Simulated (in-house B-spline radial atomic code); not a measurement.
# Sg⁴⁷⁺: excited configurations in jj coupling

Aim: the energies of several excited configurations of Sg⁴⁷⁺ above a reference configuration, each from its own self-consistent run.

Method: Dirac-Hartree-Fock, average of configuration, Fermi nucleus, basis-set limit. Code: in-house B-spline radial atomic code version 1.

### 1 What is computed

| Item | Value |
| --- | --- |
| element | seaborgium (Z = 106) |
| charge | +47 |
| electrons | 59 |
| configuration | 1s2 2s2 2p6 3s2 3p6 3d10 4s2 4p6 4d10 4f-6 4f+7 |
| Hamiltonian | Dirac-Coulomb |
| nucleus | Fermi, rms radius 5.967 fm |

In configurations, a minus sign after the shell means j = l − 1/2 and a plus sign j = l + 1/2; the count of electrons follows.

The configuration is taken from the isoelectronic series.

Settings, as recorded:

```ini
Z = 106
electrons = 59.0
configuration = 1s2 2s2 2p6 3s2 3p6 3d10 4s2 4p6 4d10 4f-6 4f+7
hamiltonian = dirac
method = hf
spin_polarised = False
nucleus = fermi
rms_radius = 5.966643181944908
mass_number = 269
atomic_mass = 269.128495
speed_of_light = 137.035999084
```

This reference run was done before. Its total energy is -39432.682553 hartree, and its levels are (the highest eight at most):

```
orbital  occupation  energy (eV)  <r> (bohr)
  3d5/2           6     -7196.92      0.1178
  4s1/2           2     -4234.06      0.2493
  4p1/2           2     -4012.84      0.2451
  4p3/2           4     -3445.80      0.2814
  4d3/2           4     -3103.70      0.2720
  4d5/2           6     -3001.31      0.2821
  4f5/2           6     -2561.29      0.2591
  4f7/2           7     -2531.02      0.2637
```

### 2 1s2 2s2 2p6 3s2 3p6 3d10 4s2 4p6 4d-4 4d+5 4f-6 4f+7 8g+1

Settings: those of step 1 with these lines changed.

```diff
@@ -2,3 +2,3 @@
 electrons = 59.0
-configuration = 1s2 2s2 2p6 3s2 3p6 3d10 4s2 4p6 4d10 4f-6 4f+7
+configuration = 1s2 2s2 2p6 3s2 3p6 3d10 4s2 4p6 4d-4 4d+5 4f-6 4f+7 8g+1
 hamiltonian = dirac
```

The program writes no log. Results of the run, from its result record (rounded, main fields):

```text
{
  "status": "converged",
  "iterations": 8,
  "energy [hartree]": {"total": -39341.17241, "kinetic": 53380.8588221, "nuclear": -101884.845743, "coulomb": 9687.042067, "exact_exchange": -524.227556309},
  "breit [hartree]": {"gaunt": 70.06079, "retardation": -7.13959, "frequency_dependence": -1.969403},
  "qed [hartree]": {"self_energy": 64.84387, "uehling": -20.72492, "wichmann_kroll": 1.263928},
  "recoil [hartree]": 0.04216523,
  "total_with_corrections [hartree]": -39234.7955663,
  "orbitals [hartree, bohr; first row names the columns]": [
    ["name", "occ", "eps", "<r>"],
    ["1s1/2", 2.0, -6177.7922, 0.010877],
    ["2s1/2", 2.0, -1288.5628, 0.044666],
    ["2p1/2", 2.0, -1251.4261, 0.035268],
    ["2p3/2", 4.0, -957.84275, 0.047551],
    ["3s1/2", 2.0, -394.57367, 0.11716],
    ["3p1/2", 2.0, -377.43218, 0.10899],
    ["3p3/2", 4.0, -306.24702, 0.13055],
    ["3d3/2", 4.0, -280.24185, 0.11173],
    ["3d5/2", 6.0, -267.15396, 0.11788],
    ["4s1/2", 2.0, -157.75774, 0.2487],
    ["4p1/2", 2.0, -149.71141, 0.24445],
    ["4p3/2", 4.0, -128.57979, 0.28051],
    ["4d3/2", 4.0, -116.21093, 0.27079],
    ["4d5/2", 5.0, -112.39206, 0.28066],
    ["4f5/2", 6.0, -96.336662, 0.25744],
    ["4f7/2", 7.0, -95.112157, 0.26194],
    ["8g9/2", 1.0, -18.666995, 1.7131]
  ],
  "sum_r [bohr^k]": {"-1": 961.6845, "1": 12.18658, "2": 6.065766},
  "energy_minus_base [hartree]": 91.5101432,
  "energy_minus_base_with_corrections [hartree]": 91.4097255
}
```

It took 1.4 s on 1 thread, shared host.

energy_minus_base is the energy less that of the reference run.

### 3 1s2 2s2 2p6 3s2 3p6 3d10 4s2 4p6 4d-4 4d+5 4f14

Settings: those of step 2 with these lines changed.

```diff
@@ -2,3 +2,3 @@
 electrons = 59.0
-configuration = 1s2 2s2 2p6 3s2 3p6 3d10 4s2 4p6 4d-4 4d+5 4f-6 4f+7 8g+1
+configuration = 1s2 2s2 2p6 3s2 3p6 3d10 4s2 4p6 4d-4 4d+5 4f14
 hamiltonian = dirac
```

Result record:

```text
{
  "status": "converged",
  "iterations": 8,
  "energy [hartree]": {"total": -39415.1751266, "kinetic": 53451.052303, "nuclear": -102174.857314, "coulomb": 9839.03957314, "exact_exchange": -530.409688988},
  "breit [hartree]": {"gaunt": 70.10022, "retardation": -7.145833, "frequency_dependence": -1.968378},
  "qed [hartree]": {"self_energy": 64.83636, "uehling": -20.72293, "wichmann_kroll": 1.263807},
  "recoil [hartree]": 0.04215635,
  "total_with_corrections [hartree]": -39308.7697334,
  "orbitals [hartree, bohr; first row names the columns]": [
    ["name", "occ", "eps", "<r>"],
    ["1s1/2", 2.0, -6175.0309, 0.010877],
    ["2s1/2", 2.0, -1285.7425, 0.044665],
    ["2p1/2", 2.0, -1248.6195, 0.035266],
    ["2p3/2", 4.0, -955.01831, 0.04755],
    ["3s1/2", 2.0, -391.75621, 0.11719],
    ["3p1/2", 2.0, -374.58756, 0.10901],
    ["3p3/2", 4.0, -303.48687, 0.13062],
    ["3d3/2", 4.0, -277.39303, 0.11177],
    ["3d5/2", 6.0, -264.39818, 0.11797],
    ["4s1/2", 2.0, -155.43371, 0.24937],
    ["4p1/2", 2.0, -147.34258, 0.24519],
    ["4p3/2", 4.0, -126.43284, 0.28159],
    ["4d3/2", 4.0, -113.9649, 0.27215],
    ["4d5/2", 5.0, -110.29699, 0.28205],
    ["4f5/2", 6.0, -93.986036, 0.25937],
    ["4f7/2", 8.0, -92.818166, 0.26391]
  ],
  "sum_r [bohr^k]": {"-1": 964.4204, "1": 10.78346, "2": 2.846294},
  "energy_minus_base [hartree]": 17.5074265,
  "energy_minus_base_with_corrections [hartree]": 17.4355584
}
```

Run time: 1 s. Hardware: 1 thread, shared host.

### 4 1s2 2s2 2p6 3s2 3p6 3d10 4s2 4p6 4d10 4f-4 4f+8 7d+1

Settings: those of step 3 with these lines changed.

```diff
@@ -2,3 +2,3 @@
 electrons = 59.0
-configuration = 1s2 2s2 2p6 3s2 3p6 3d10 4s2 4p6 4d-4 4d+5 4f14
+configuration = 1s2 2s2 2p6 3s2 3p6 3d10 4s2 4p6 4d10 4f-4 4f+8 7d+1
 hamiltonian = dirac
```

Result record:

```text
{
  "status": "converged",
  "iterations": 8,
  "energy [hartree]": {"total": -39366.2575838, "kinetic": 53404.3729686, "nuclear": -101941.712872, "coulomb": 9696.72233397, "exact_exchange": -525.640014794},
  "breit [hartree]": {"gaunt": 70.11182, "retardation": -7.156767, "frequency_dependence": -1.972783},
  "qed [hartree]": {"self_energy": 64.85647, "uehling": -20.72407, "wichmann_kroll": 1.263878},
  "recoil [hartree]": 0.04219354,
  "total_with_corrections [hartree]": -39259.8368459,
  "orbitals [hartree, bohr; first row names the columns]": [
    ["name", "occ", "eps", "<r>"],
    ["1s1/2", 2.0, -6177.248, 0.010877],
    ["2s1/2", 2.0, -1288.1473, 0.044671],
    ["2p1/2", 2.0, -1250.9371, 0.035271],
    ["2p3/2", 4.0, -957.47843, 0.047561],
    ["3s1/2", 2.0, -394.50439, 0.11718],
    ["3p1/2", 2.0, -377.23314, 0.10899],
    ["3p3/2", 4.0, -306.2527, 0.1306],
    ["3d3/2", 4.0, -279.91502, 0.11168],
    ["3d5/2", 6.0, -267.22996, 0.11783],
    ["4s1/2", 2.0, -157.72222, 0.24861],
    ["4p1/2", 2.0, -149.44683, 0.24439],
    ["4p3/2", 4.0, -128.64766, 0.28027],
    ["4d3/2", 4.0, -115.77456, 0.27086],
    ["4d5/2", 6.0, -112.39183, 0.28046],
    ["4f5/2", 4.0, -96.155065, 0.25718],
    ["4f7/2", 8.0, -95.191048, 0.26159],
    ["7d5/2", 1.0, -28.54438, 1.2056]
  ],
  "sum_r [bohr^k]": {"-1": 962.221, "1": 11.70065, "2": 4.380183},
  "energy_minus_base [hartree]": 66.4249694,
  "energy_minus_base_with_corrections [hartree]": 66.3684459
}
```

It took 1.2 s on 1 thread, shared host.

### 5 Run with 1s2 2s2 2p6 3s2 3p6 3d10 4s2 4p6 4d-3 4d+6 4f-5 4f+8 6d+1

Settings: those of step 4 with these lines changed.

```diff
@@ -2,3 +2,3 @@
 electrons = 59.0
-configuration = 1s2 2s2 2p6 3s2 3p6 3d10 4s2 4p6 4d10 4f-4 4f+8 7d+1
+configuration = 1s2 2s2 2p6 3s2 3p6 3d10 4s2 4p6 4d-3 4d+6 4f-5 4f+8 6d+1
 hamiltonian = dirac
```

Result record:

```text
{
  "status": "converged",
  "iterations": 8,
  "energy [hartree]": {"total": -39358.2025833, "kinetic": 53388.5097358, "nuclear": -101941.543464, "coulomb": 9719.028891, "exact_exchange": -524.197745676},
  "breit [hartree]": {"gaunt": 70.01063, "retardation": -7.144143, "frequency_dependence": -1.973122},
  "qed [hartree]": {"self_energy": 64.85609, "uehling": -20.72498, "wichmann_kroll": 1.26393},
  "recoil [hartree]": 0.04217912,
  "total_with_corrections [hartree]": -39251.8719905,
  "orbitals [hartree, bohr; first row names the columns]": [
    ["name", "occ", "eps", "<r>"],
    ["1s1/2", 2.0, -6177.2572, 0.010877],
    ["2s1/2", 2.0, -1288.0084, 0.044666],
    ["2p1/2", 2.0, -1250.804, 0.035265],
    ["2p3/2", 4.0, -957.34156, 0.047552],
    ["3s1/2", 2.0, -394.02131, 0.11716],
    ["3p1/2", 2.0, -376.79136, 0.10898],
    ["3p3/2", 4.0, -305.74935, 0.13057],
    ["3d3/2", 4.0, -279.46313, 0.11182],
    ["3d5/2", 6.0, -266.75061, 0.11779],
    ["4s1/2", 2.0, -157.20652, 0.24871],
    ["4p1/2", 2.0, -148.79637, 0.24446],
    ["4p3/2", 4.0, -128.19042, 0.28045],
    ["4d3/2", 3.0, -115.46144, 0.27083],
    ["4d5/2", 6.0, -111.96972, 0.28065],
    ["4f5/2", 5.0, -95.572828, 0.25743],
    ["4f7/2", 8.0, -94.71386, 0.26197],
    ["6d5/2", 1.0, -40.342033, 0.83848]
  ],
  "sum_r [bohr^k]": {"-1": 962.2194, "1": 11.32631, "2": 3.535907},
  "energy_minus_base [hartree]": 74.4799699,
  "energy_minus_base_with_corrections [hartree]": 74.3333013
}
```

Run time: 1.2 s. Hardware: 1 thread, shared host.

### 6 Run with 1s2 2s2 2p6 3s2 3p6 3d10 4s2 4p6 4d-4 4d+5 4f-6 4f+7 5g+1

Settings: those of step 5 with these lines changed.

```diff
@@ -2,3 +2,3 @@
 electrons = 59.0
-configuration = 1s2 2s2 2p6 3s2 3p6 3d10 4s2 4p6 4d-3 4d+6 4f-5 4f+8 6d+1
+configuration = 1s2 2s2 2p6 3s2 3p6 3d10 4s2 4p6 4d-4 4d+5 4f-6 4f+7 5g+1
 hamiltonian = dirac
```

Result record:

```text
{
  "status": "converged",
  "iterations": 9,
  "energy [hartree]": {"total": -39370.5798468, "kinetic": 53410.030508, "nuclear": -102015.126302, "coulomb": 9759.27116419, "exact_exchange": -524.755217362},
  "breit [hartree]": {"gaunt": 70.06245, "retardation": -7.140976, "frequency_dependence": -1.969268},
  "qed [hartree]": {"self_energy": 64.84345, "uehling": -20.72483, "wichmann_kroll": 1.263923},
  "recoil [hartree]": 0.04216437,
  "total_with_corrections [hartree]": -39264.2029442,
  "orbitals [hartree, bohr; first row names the columns]": [
    ["name", "occ", "eps", "<r>"],
    ["1s1/2", 2.0, -6176.5619, 0.010877],
    ["2s1/2", 2.0, -1287.3278, 0.044666],
    ["2p1/2", 2.0, -1250.1925, 0.035267],
    ["2p3/2", 4.0, -956.60691, 0.047551],
    ["3s1/2", 2.0, -393.32424, 0.11716],
    ["3p1/2", 2.0, -376.18445, 0.10899],
    ["3p3/2", 4.0, -304.99484, 0.13055],
    ["3d3/2", 4.0, -278.99341, 0.11172],
    ["3d5/2", 6.0, -265.90427, 0.11788],
    ["4s1/2", 2.0, -156.50963, 0.24877],
    ["4p1/2", 2.0, -148.45977, 0.24452],
    ["4p3/2", 4.0, -127.35476, 0.28069],
    ["4d3/2", 4.0, -114.97201, 0.27097],
    ["4d5/2", 5.0, -111.1781, 0.28094],
    ["4f5/2", 6.0, -95.092467, 0.25766],
    ["4f7/2", 7.0, -93.900646, 0.26234],
    ["5g9/2", 1.0, -48.080224, 0.52362]
  ],
  "sum_r [bohr^k]": {"-1": 962.9136, "1": 11.00434, "2": 3.045787},
  "energy_minus_base [hartree]": 62.1027063,
  "energy_minus_base_with_corrections [hartree]": 62.0023476
}
```

Wall time 1.5 s (1 thread, shared host).

Radial density 4πr²n(r) and outer radial functions P(r) = rR(r):

```
r (bohr)      4πr²n    4d5/2   4f7/2   5g9/2
 0.00109      56.69   0.0001  0.0000  0.0000
 0.00162      84.54   0.0003  0.0000  0.0000
 0.00239      118.2   0.0008  0.0000  0.0000
 0.00353      153.0   0.0024  0.0000  0.0000
 0.00522      177.4   0.0070  0.0001  0.0000
 0.00772      178.9   0.0199  0.0003  0.0000
  0.0114      160.9   0.0544  0.0013  0.0000
  0.0169      156.5   0.1411  0.0054  0.0000
  0.0249      190.6   0.3299  0.0204  0.0002
  0.0368      208.7   0.6796  0.0715  0.0013
  0.0545      173.6   1.1395  0.2238  0.0069
  0.0805      193.4   1.3295  0.5885  0.0306
   0.119      189.4   0.5922  1.2374  0.1168
   0.176      132.7  -1.0834  1.9247  0.3621
   0.260      141.0  -2.1406  2.0045  0.8573
   0.384      51.99  -1.4478  1.2218  1.4361
   0.568      5.032  -0.3574  0.3438  1.4454
   0.839     0.4364  -0.0232  0.0307  0.6478
    1.24   0.006979  -0.0002  0.0005  0.0835
    1.83  2.869e-06   0.0000  0.0000  0.0017
```

On the record's full grid the radial density has clear maxima near r = 0.0063, 0.037, 0.098, 0.21 bohr.

X-ray form factor of the spherical density:

```
sinθ/λ (1/Å)  f (electrons)
           0         59.000
         0.1         58.776
         0.2         58.113
         0.3         57.036
         0.4         55.584
         0.6         51.757
         0.8         47.096
           1         42.068
         1.4         32.420
         1.8         24.794
         2.5         17.114
           4         11.095
           6          6.525
```

### 7 1s2 2s2 2p6 3s2 3p6 3d10 4s2 4p6 4d10 4f-5 4f+8

Settings: those of step 6 with these lines changed.

```diff
@@ -2,3 +2,3 @@
 electrons = 59.0
-configuration = 1s2 2s2 2p6 3s2 3p6 3d10 4s2 4p6 4d-4 4d+5 4f-6 4f+7 5g+1
+configuration = 1s2 2s2 2p6 3s2 3p6 3d10 4s2 4p6 4d10 4f-5 4f+8
 hamiltonian = dirac
```

Result record:

```text
{
  "status": "converged",
  "iterations": 8,
  "energy [hartree]": {"total": -39431.6430346, "kinetic": 53467.7341367, "nuclear": -102202.650048, "coulomb": 9834.46023878, "exact_exchange": -531.187361754},
  "breit [hartree]": {"gaunt": 70.15877, "retardation": -7.160262, "frequency_dependence": -1.970953},
  "qed [hartree]": {"self_energy": 64.84477, "uehling": -20.72218, "wichmann_kroll": 1.263762},
  "recoil [hartree]": 0.04217524,
  "total_with_corrections [hartree]": -39325.1869543,
  "orbitals [hartree, bohr; first row names the columns]": [
    ["name", "occ", "eps", "<r>"],
    ["1s1/2", 2.0, -6174.7618, 0.010877],
    ["2s1/2", 2.0, -1285.588, 0.04467],
    ["2p1/2", 2.0, -1248.4009, 0.03527],
    ["2p3/2", 4.0, -954.90796, 0.047558],
    ["3s1/2", 2.0, -391.91463, 0.11721],
    ["3p1/2", 2.0, -374.67663, 0.10903],
    ["3p3/2", 4.0, -303.6788, 0.13065],
    ["3d3/2", 4.0, -277.41667, 0.11176],
    ["3d5/2", 6.0, -264.6157, 0.11788],
    ["4s1/2", 2.0, -155.62015, 0.24928],
    ["4p1/2", 2.0, -147.39615, 0.2451],
    ["4p3/2", 4.0, -126.68606, 0.28138],
    ["4d3/2", 4.0, -113.91507, 0.27209],
    ["4d5/2", 6.0, -110.41598, 0.28196],
    ["4f5/2", 5.0, -94.085794, 0.25906],
    ["4f7/2", 8.0, -93.077026, 0.26359]
  ],
  "sum_r [bohr^k]": {"-1": 964.6826, "1": 10.79972, "2": 2.856345},
  "energy_minus_base [hartree]": 1.03951859,
  "energy_minus_base_with_corrections [hartree]": 1.01833755
}
```

Wall time 0.98 s (1 thread, shared host).

### 8 The excitation energies

| net move | configuration | energy above the reference (eV) | with Breit, QED, recoil (eV) | largest <r> (bohr) |
| --- | --- | --- | --- | --- |
| 4f5/2 → 4f7/2 | 1s2 2s2 2p6 3s2 3p6 3d10 4s2 4p6 4d10 4f-5 4f+8 | 28.287 | 27.710 | 0.282 |
| 4d5/2 → 4f7/2 | 1s2 2s2 2p6 3s2 3p6 3d10 4s2 4p6 4d-4 4d+5 4f14 | 476.40 | 474.45 | 0.282 |
| 4d5/2 → 5g9/2 | 1s2 2s2 2p6 3s2 3p6 3d10 4s2 4p6 4d-4 4d+5 4f-6 4f+7 5g+1 | 1689.90 | 1687.17 | 0.524 |
| 2×4f5/2 → 4f7/2, 7d5/2 | 1s2 2s2 2p6 3s2 3p6 3d10 4s2 4p6 4d10 4f-4 4f+8 7d+1 | 1807.52 | 1805.98 | 1.21 |
| 4d3/2, 4f5/2 → 4f7/2, 6d5/2 | 1s2 2s2 2p6 3s2 3p6 3d10 4s2 4p6 4d-3 4d+6 4f-5 4f+8 6d+1 | 2026.70 | 2022.71 | 0.838 |
| 4d5/2 → 8g9/2 | 1s2 2s2 2p6 3s2 3p6 3d10 4s2 4p6 4d-4 4d+5 4f-6 4f+7 8g+1 | 2490.12 | 2487.39 | 1.71 |

The lowest of them is 4f5/2 → 4f7/2 at 28.287 eV and the highest 4d5/2 → 8g9/2 at 2490.12 eV. These are averages over configurations, without correlation, not spectroscopic levels.
